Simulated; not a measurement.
This script makes vertical energies of changing the electron count of C2H7BOSi, SMILES B[SiH2]CC=O with the Python package of the program (0.2.0).

Contents of `c2h7bosi.xyz`:
```text
12

B    -0.14610    0.32280   -2.27550
Si    0.32500   -0.52340   -0.64560
C    -0.33770    0.45780    0.80730
C     0.17120   -0.19050    2.09980
O    -0.37070   -1.29010    2.40190
H    -1.33850    0.55590   -2.52660
H     0.65760    0.74530   -3.04000
H    -0.20620   -1.85720   -0.62530
H     1.79920   -0.58900   -0.53840
H     0.12820    1.47970    0.80180
H    -1.42140    0.53190    0.78880
H     0.81630    0.30160    2.78570
```

`ip_c2h7bosi.py`:
```python
import dft as az

BASIS_SET = 'def2-TZVP'
LEVEL = 'mp2'


def single_point(molecule, charge=0, unpaired=0):
    calc = molecule.calculation().basis(gaussian=BASIS_SET).correlation(LEVEL)
    if charge:
        calc = calc.charge(charge)
    if unpaired:
        calc = calc.spin('collinear', total=unpaired)
    report = calc.run(threads=1).report
    if report['published_state_doubts']:
        print('  doubts:', report['published_state_doubts'])
    return report['free_energy_ev']


def main() -> None:
    mol = az.Crystal.molecule_from_extxyz('c2h7bosi.xyz')

    parent = single_point(mol, 0, 0)
    cation = single_point(mol, 1, 1)
    print(f'E(N)   = {parent:.5f} eV')
    print(f'E(N-1) = {cation:.5f} eV  (1 unpaired)')
    print(f'vertical ionisation energy {cation - parent:.3f} eV')


if __name__ == '__main__':
    main()
```

What does it cost to change the electron count at this fixed geometry?

At this unrelaxed geometry removing an electron costs 10.33 eV.

The output:

`python ip_c2h7bosi.py` gives:
```text
E(N)   = -12763.99148 eV
E(N-1) = -12753.66135 eV  (1 unpaired)
vertical ionisation energy 10.330 eV
```

Reading the output:
- Total energies depend on the basis set; only differences at equal settings carry meaning.
- The geometry is a force-field or estimated start, not a minimum of this method, and the basis set is short of its limit. All parts are taken at fixed geometry, without zero-point energy. At an unrelaxed start these energies can be a whole eV from those at the minimum, and a small affinity can change sign.
- Hardware and time: 77 s on 1 thread of Intel(R) Xeon(R) 6975P-C (Granite Rapids), with other jobs on the host, peak memory 0.54 GiB.

(Lines on the test bed's own set-up are left out of the output.)
